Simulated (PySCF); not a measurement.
# AlI⁺ at other levels of theory, part 2 of 2

PySCF 2.14.0; each run moves one setting of the base script, with the edits that it forces. The steps go on from the part before.

## 6. Geometry optimisation

Edit 4 changes step after the SCF: none → optimize.

input.py

```python
from pyscf import gto, scf
from pyscf.geomopt.geometric_solver import optimize

mol = gto.M(
    atom='Al 0 0 0; I 0 0 2.605',
    basis='3-21g',
    charge=1,
    spin=1,
    verbose=3,
)
mf = scf.UHF(mol)
mf.kernel()
mol_eq = optimize(mf, maxsteps=30)
print('optimised geometry (angstrom)')
print(mol_eq.tostring('raw'))
print('orbital energies (hartree):', [e[max(0, n-3):n+3].round(4) for e, n in zip(mf.mo_energy, mol.nelec)])
```

Started as:

```console
OMP_NUM_THREADS=1 python input.py
```

Output:

```text
converged SCF energy = -7127.6499214347  <S^2> = 0.79243099  2S+1 = 2.0419902
input.py

Current date and time:

#|     Arguments passed to driver run_optimizer():      |#
logIni                    <dir>
maxiter                   30
----------------------------------------------------------
Custom engine selected.
Bonds will be generated from interatomic distances less than 1.20 times sum of covalent radii
6 internal coordinates being used (instead of 6 Cartesians)
Internal coordinate system (atoms numbered from 1):
Distance 1-2
Translation-X 1-2
Translation-Y 1-2
Translation-Z 1-2
Rotation-A 1-2
Rotation-B 1-2
Rotation-C 1-2
> ===== Optimization Info: ====
> Job type: Energy minimization
> Maximum number of optimization cycles: 30
> Initial / maximum trust radius (Angstrom): 0.100 / 0.300
> Convergence Criteria:
> Will converge when all 5 criteria are reached:
>  |Delta-E| < 1.00e-06
>  RMS-Grad  < 3.00e-04
>  Max-Grad  < 4.50e-04
>  RMS-Disp  < 1.20e-03
>  Max-Disp  < 1.80e-03
> === End Optimization Info ===

Geometry optimization cycle 1
Cartesian coordinates (Angstrom)
 Atom        New coordinates             dX        dY        dZ
  Al   0.000000   0.000000   0.000000    0.000000  0.000000  0.000000
   I   0.000000   0.000000   2.605000    0.000000  0.000000  0.000000

WARN: Mole.unit (angstrom) is changed to Bohr

converged SCF energy = -7127.6499214347  <S^2> = 0.79243118  2S+1 = 2.0419904
--------------- UHF_Scanner gradients ---------------
         x                y                z
0 Al     0.0000000000    -0.0000000000    -0.0011624455
1 I    -0.0000000000     0.0000000000     0.0011624455
----------------------------------------------
cycle 1: E = -7127.64992143  dE = -7127.65  norm(grad) = 0.00164395
Step    0 : Gradient = 1.162e-03/1.162e-03 (rms/max) Energy = -7127.6499214347
Hessian Eigenvalues: 5.00000e-02 5.00000e-02 5.00000e-02 ... 5.00000e-02 5.00000e-02 7.45334e-02

Geometry optimization cycle 2
Cartesian coordinates (Angstrom)
 Atom        New coordinates             dX        dY        dZ
  Al  -0.000000   0.000000   0.004127   -0.000000  0.000000  0.004127
   I   0.000000  -0.000000   2.600873    0.000000 -0.000000 -0.004127
converged SCF energy = -7127.64993561036  <S^2> = 0.79095405  2S+1 = 2.0405431
--------------- UHF_Scanner gradients ---------------
         x                y                z
0 Al    -0.0000000000     0.0000000000    -0.0006474390
1 I     0.0000000000    -0.0000000000     0.0006474390
----------------------------------------------
cycle 2: E = -7127.64993561  dE = -1.41757e-05  norm(grad) = 0.000915617
Step    1 : Displace = 4.127e-03/4.127e-03 (rms/max) Trust = 1.000e-01 (=) Grad = 6.474e-04/6.474e-04 (rms/max) E (change) = -7127.6499356104 (-1.418e-05) Quality = 1.564
Hessian Eigenvalues: 3.30211e-02 5.00000e-02 5.00000e-02 ... 5.00000e-02 5.00000e-02 5.00000e-02

Geometry optimization cycle 3
Cartesian coordinates (Angstrom)
 Atom        New coordinates             dX        dY        dZ
  Al   0.000000  -0.000000   0.009314    0.000000 -0.000000  0.005188
   I  -0.000000   0.000000   2.595686   -0.000000  0.000000 -0.005188
converged SCF energy = -7127.64994137784  <S^2> = 0.7891235  2S+1 = 2.0387481
--------------- UHF_Scanner gradients ---------------
         x                y                z
0 Al     0.0000000000     0.0000000000     0.0000725056
1 I    -0.0000000000    -0.0000000000    -0.0000725056
----------------------------------------------
cycle 3: E = -7127.64994138  dE = -5.76748e-06  norm(grad) = 0.000102538
Step    2 : Displace = 5.188e-03/5.188e-03 (rms/max) Trust = 1.414e-01 (+) Grad = 7.251e-05/7.251e-05 (rms/max) E (change) = -7127.6499413778 (-5.767e-06) Quality = 0.909
Hessian Eigenvalues: 3.67190e-02 5.00000e-02 5.00000e-02 ... 5.00000e-02 5.00000e-02 5.00000e-02

Geometry optimization cycle 4
Cartesian coordinates (Angstrom)
 Atom        New coordinates             dX        dY        dZ
  Al  -0.000000  -0.000000   0.008792   -0.000000 -0.000000 -0.000522
   I   0.000000   0.000000   2.596208    0.000000  0.000000  0.000522
converged SCF energy = -7127.649941446  <S^2> = 0.78930425  2S+1 = 2.0389255
--------------- UHF_Scanner gradients ---------------
         x                y                z
0 Al     0.0000000000     0.0000000000    -0.0000036508
1 I    -0.0000000000    -0.0000000000     0.0000036508
----------------------------------------------
cycle 4: E = -7127.64994145  dE = -6.81612e-08  norm(grad) = 5.16298e-06
Step    3 : Displace = 5.225e-04/5.225e-04 (rms/max) Trust = 2.000e-01 (+) Grad = 3.651e-06/3.651e-06 (rms/max) E (change) = -7127.6499414460 (-6.816e-08) Quality = 0.952
Hessian Eigenvalues: 3.67190e-02 5.00000e-02 5.00000e-02 ... 5.00000e-02 5.00000e-02 5.00000e-02
Converged! =D

    #| If this code has benefited your research, please support us by citing: |#
    #| Wang, L.-P.; Song, C.C. (2016) "Geometry optimization made simple with |#
    #| translation and rotation coordinates", J. Chem, Phys. 144, 214108.     |#
    #|                                     |#
optimised geometry (angstrom)
Al         -0.00000000       -0.00000000        0.00879189
I           0.00000000        0.00000000        2.59620811
orbital energies (hartree): [array([-0.5929, -0.5792, -0.5792, -0.2007, -0.2007, -0.1147]), array([-0.6584, -0.5687, -0.5687, -0.2743, -0.1754, -0.1754])]
```

It took 5 s on 1 thread of Arm Neoverse V1, shared host.

Result: at the starting geometry E(SCF) = -7127.649921 Eh (no change), ⟨S²⟩ = 0.792, optimised bond 2.587 Å in 4 steps; the optimisation lowers the energy by 0.001 eV.

Along the way:

```tsv
step	energy from step 1 (hartree)
1	0.000000
2	-0.000014
3	-0.000020
4	-0.000020
```

The bond:

```tsv
bond	before (Å)	after (Å)	change (Å)
Al1–I2	2.605	2.587	-0.018
```

## 7. Pbesol (UKS)

Edit 5 changes functional: none (Hartree–Fock) → pbesol; SCF type: UHF → UKS; step after the SCF: none → analyze.

input.py

```python
from pyscf import gto, dft

mol = gto.M(
    atom='Al 0 0 0; I 0 0 2.605',
    basis='3-21g',
    charge=1,
    spin=1,
    verbose=3,
)
mf = dft.UKS(mol, xc='pbesol')
mf.kernel()
mf.analyze()
print('orbital energies (hartree):', [e[max(0, n-3):n+3].round(4) for e, n in zip(mf.mo_energy, mol.nelec)])
```

Started as:

```console
OMP_NUM_THREADS=1 python input.py
```

Output:

```text
converged SCF energy = -7126.83678924221  <S^2> = 0.75503093  2S+1 = 2.0050246
**** MO energy ****
                             alpha | beta                alpha | beta
MO #1   energy= -1155.50066819915  | -1155.50024406523  occ= 1 | 1
MO #2   energy= -174.525715744755  | -174.525419887778  occ= 1 | 1
MO #3   energy= -163.429350562777  | -163.428482694943  occ= 1 | 1
MO #4   energy= -163.426790861887  | -163.426589563039  occ= 1 | 1
MO #5   energy= -163.426790861699  | -163.426589562831  occ= 1 | 1
MO #6   energy= -55.1712268799106  | -55.1689774004553  occ= 1 | 1
MO #7   energy= -35.392224653751   | -35.3918112670388  occ= 1 | 1
MO #8   energy= -30.6275492771205  | -30.6265204407913  occ= 1 | 1
MO #9   energy= -30.6212824879973  | -30.6210245445655  occ= 1 | 1
MO #10  energy= -30.6212824874289  | -30.6210245439608  occ= 1 | 1
MO #11  energy= -22.6774150855582  | -22.6766006467359  occ= 1 | 1
MO #12  energy= -22.6759175685052  | -22.6752708590155  occ= 1 | 1
MO #13  energy= -22.6759175681281  | -22.6752708586147  occ= 1 | 1
MO #14  energy= -22.671828559545   | -22.671689399509   occ= 1 | 1
MO #15  energy= -22.6718280956333  | -22.6716889360314  occ= 1 | 1
MO #16  energy= -6.35643148741272  | -6.35543928939175  occ= 1 | 1
MO #17  energy= -4.71040667882187  | -4.70832846616204  occ= 1 | 1
MO #18  energy= -4.69365113347331  | -4.69314493605858  occ= 1 | 1
MO #19  energy= -4.69365113239159  | -4.69314493492227  occ= 1 | 1
MO #20  energy= -4.20526021868761  | -4.20198568521334  occ= 1 | 1
MO #21  energy= -2.81416579123779  | -2.81101581040306  occ= 1 | 1
MO #22  energy= -2.81416579071881  | -2.8110158099138   occ= 1 | 1
MO #23  energy= -2.81367271898264  | -2.80906711431524  occ= 1 | 1
MO #24  energy= -2.17490337274698  | -2.17226968782346  occ= 1 | 1
MO #25  energy= -2.16976914348406  | -2.16776602371827  occ= 1 | 1
MO #26  energy= -2.16976914264783  | -2.16776602284593  occ= 1 | 1
MO #27  energy= -2.15602633886441  | -2.155636238431    occ= 1 | 1
MO #28  energy= -2.15602451776567  | -2.1556343852423   occ= 1 | 1
MO #29  energy= -0.822281441430062 | -0.814179780749537 occ= 1 | 1
MO #30  energy= -0.578291197279889 | -0.560363227569217 occ= 1 | 1
MO #31  energy= -0.468498352020047 | -0.451025882684294 occ= 1 | 1
MO #32  energy= -0.455915962371726 | -0.451025881268386 occ= 1 | 1
MO #33  energy= -0.45591596121039  | -0.424391861563237 occ= 1 | 0
MO #34  energy= -0.329351666870267 | -0.304264714151466 occ= 0 | 0
MO #35  energy= -0.329351666551041 | -0.304264713703165 occ= 0 | 0
MO #36  energy= -0.248007658915101 | -0.21817878623347  occ= 0 | 0
MO #37  energy= -0.0516133175106364 | -0.0461588159427792 occ= 0 | 0
MO #38  energy= -0.0223674118734268 | 0.0104248199984155 occ= 0 | 0
MO #39  energy= -0.00123872232527083 | 0.0131357036567522 occ= 0 | 0
MO #40  energy= -0.00123872229797793 | 0.0131357038139638 occ= 0 | 0
MO #41  energy= 0.164188119202034  | 0.173217598058699  occ= 0 | 0
MO #42  energy= 0.201369374587257  | 0.204157332392247  occ= 0 | 0
MO #43  energy= 0.201369375306816  | 0.204157333286546  occ= 0 | 0
MO #44  energy= 0.275429107636604  | 0.283636977387318  occ= 0 | 0

To work with the spin densities directly, `use mulliken_meta_spin()` only printing them here.

 ** Mulliken spin pop alpha/beta on meta-lowdin orthogonal AOs **
 ** Mulliken Spin Density (per atom)  **
spin density of  0 Al =      0.70167
spin density of  1 I =      0.29833
 ** Mulliken pop alpha/beta on meta-lowdin orthogonal AOs **
 ** Mulliken atomic charges   ( Nelec_alpha | Nelec_beta ) **
charge of  0Al =      0.69641  (     6.50263      5.80096 )
charge of  1I =      0.30359  (    26.49737     26.19904 )

WARN: System has nonzero charge 1; the dipole moment is origin-dependent.
Location of origin: [0. 0. 0.]

Dipole moment(X, Y, Z, Debye): -0.00000,  0.00000,  2.16154
orbital energies (hartree): [array([-0.4685, -0.4559, -0.4559, -0.3294, -0.3294, -0.248 ]), array([-0.5604, -0.451 , -0.451 , -0.4244, -0.3043, -0.3043])]
```

It took 3.1 s on 1 thread of Arm Neoverse V1, shared host.

Outcome: E(SCF) = -7126.836789 Eh, ⟨S²⟩ = 0.755.

## 8. Gradient

Edit 6 changes step after the SCF: none → gradient.

input.py

```python
from pyscf import gto, scf

mol = gto.M(
    atom='Al 0 0 0; I 0 0 2.605',
    basis='3-21g',
    charge=1,
    spin=1,
    verbose=3,
)
mf = scf.UHF(mol)
mf.kernel()
mf.nuc_grad_method().kernel()
mf.dip_moment()
print('orbital energies (hartree):', [e[max(0, n-3):n+3].round(4) for e, n in zip(mf.mo_energy, mol.nelec)])
```

Started as:

```console
OMP_NUM_THREADS=1 python input.py
```

Output:

```text
WARN: HOMO -0.259260768679032 >= LUMO -0.259260768679032

converged SCF energy = -7127.6499214347  <S^2> = 0.79243099  2S+1 = 2.0419902
--------------- UHF gradients ---------------
         x                y                z
0 Al     0.0000000000     0.0000000000    -0.0011626049
1 I    -0.0000000000    -0.0000000000     0.0011626049
----------------------------------------------

WARN: System has nonzero charge 1; the dipole moment is origin-dependent.
Location of origin: [0. 0. 0.]

Dipole moment(X, Y, Z, Debye): -0.00000, -0.00000,  0.91885
orbital energies (hartree): [array([-0.5929, -0.5792, -0.5792, -0.2007, -0.2007, -0.1147]), array([-0.6584, -0.5687, -0.5687, -0.2743, -0.1754, -0.1754])]
```

It took 1.7 s on 1 thread of Arm Neoverse V1, shared host.

Outcome: E(SCF) = -7127.649921 Eh (no change), ⟨S²⟩ = 0.792, gradient on the second atom 0.0012 Eh/bohr.

## 9. Side by side

This closing draws on all 2 parts.

```tsv
run	E(SCF) (hartree)	from base (eV)	gap, α spin (eV)	after the SCF
base	-7127.649921	0	10.30	n/a
0.5*hf+0.5*b88,lyp (UKS)	-7130.814988	not comparable	7.00	n/a
population analysis	-7127.649921	0.0000	10.30	n/a
frequency run	-7127.649921	0.0000	10.30	highest mode 193 cm⁻¹
geometry optimisation	-7127.649921	0.0000	10.30	bond 2.587 Å, -0.001 eV
pbesol (UKS)	-7126.836789	not comparable	3.44	n/a
gradient	-7127.649921	0.0000	10.30	n/a
```

SCF columns refer to the geometry typed in the script.

Wall time on 1 thread of Arm Neoverse V1, shared host, start-up included: base 0.87 s; 0.5*hf+0.5*b88,lyp (UKS) 3.4 s; population analysis 0.96 s; frequency run 9 s; geometry optimisation 5 s; pbesol (UKS) 3.1 s; gradient 1.7 s.

A lower total energy from another functional means nothing by itself. The dearest run is “frequency run”, at 9 s against 0.87 s.
